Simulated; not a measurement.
# SnI2: the cost of one run

Method: DFT PBE, scalar-relativistic, plane waves, PAW.

### Step 1. The starting structure

The structure is triclinic, space group P-1 (No. 2). The conventional cell has a = 4.491 Å, b = 7.614 Å, c = 11.102 Å, α = 91.70°, β = 90.17°, γ = 107.14°. Sn (site symmetry -1) is surrounded by 6 I at 3.17 to 3.22 Å. Around Sn (site symmetry 1) lie 5 I at 3.01 to 3.27 Å. Around I (site symmetry 1) lie 3 Sn at 3.16 to 3.22 Å. I (site symmetry 1) is surrounded by 3 Sn at 3.01 to 3.27 Å. I (site symmetry 1) is surrounded by 2 Sn at 3.17 Å.

As a file:

```cif
data_structure
_symmetry_space_group_name_H-M 'P-1'
_symmetry_Int_Tables_number 2
_cell_length_a 4.4911
_cell_length_b 7.6140
_cell_length_c 11.1018
_cell_angle_alpha 91.695
_cell_angle_beta 90.166
_cell_angle_gamma 107.135
_cell_volume 362.59
loop_
_atom_site_label
_atom_site_type_symbol
_atom_site_symmetry_multiplicity
_atom_site_Wyckoff_symbol
_atom_site_fract_x
_atom_site_fract_y
_atom_site_fract_z
_atom_site_occupancy
Sn1 Sn 1 a 0.00000 0.00000 0.00000 1
Sn2 Sn 2 i 0.26727 0.53745 0.31166 1
I1 I 2 i 0.08283 0.16546 0.73406 1
I2 I 2 i 0.35740 0.71721 0.55959 1
I3 I 2 i 0.35557 0.71345 0.92125 1
```

The structure comes from the Materials Project (structure only).

### Step 2. The base run

Input file input.yaml:

```yaml
crystal:
  lattice:
    - [4.4910830791, 0.0, 0.0]
    - [-2.2433208905, 7.2760672781, 0.0]
    - [-0.0321619036, -0.3536372884, 11.0961531334]
  atoms:
    - { symbol: Sn, position: [0.0, 0.0, 0.0] }
    - { symbol: Sn, position: [0.2672682, 0.53744765, 0.31166353] }
    - { symbol: Sn, position: [0.7327318, 0.46255235, 0.68833647] }
    - { symbol: I, position: [0.0828257, 0.16546245, 0.73406469] }
    - { symbol: I, position: [0.9171743, 0.83453755, 0.26593531] }
    - { symbol: I, position: [0.35740047, 0.71720874, 0.55959238] }
    - { symbol: I, position: [0.64259953, 0.28279126, 0.44040762] }
    - { symbol: I, position: [0.35556619, 0.71345156, 0.92125074] }
    - { symbol: I, position: [0.64443381, 0.28654844, 0.07874926] }
basis:
  ecutwfc: 420
  fft_grid_basis: typed
kpoints:
  mp_grid: { grid: [6, 4, 4] }
hamiltonian:
  xc: pbe
  pseudopotentials: { kind: paw }
scf:
  occupations: { method: gaussian, width: 0.05 }
output:
  forces: true
  stress: true
  eigenvalues: true
  bader: true
  write_density: true
  volumetric_format: npy
  elf: true
```

On the command line:

```
$ dft run input.yaml --threads 2 --pin off --max-ram 4096MiB --backend cpu --events-out ev --progress --plain --runs-dir out
```

What time and memory should one allow on 2 threads of Arm Neoverse N1, shared host?

About 2.4 min, with a peak of 1.3 GiB.
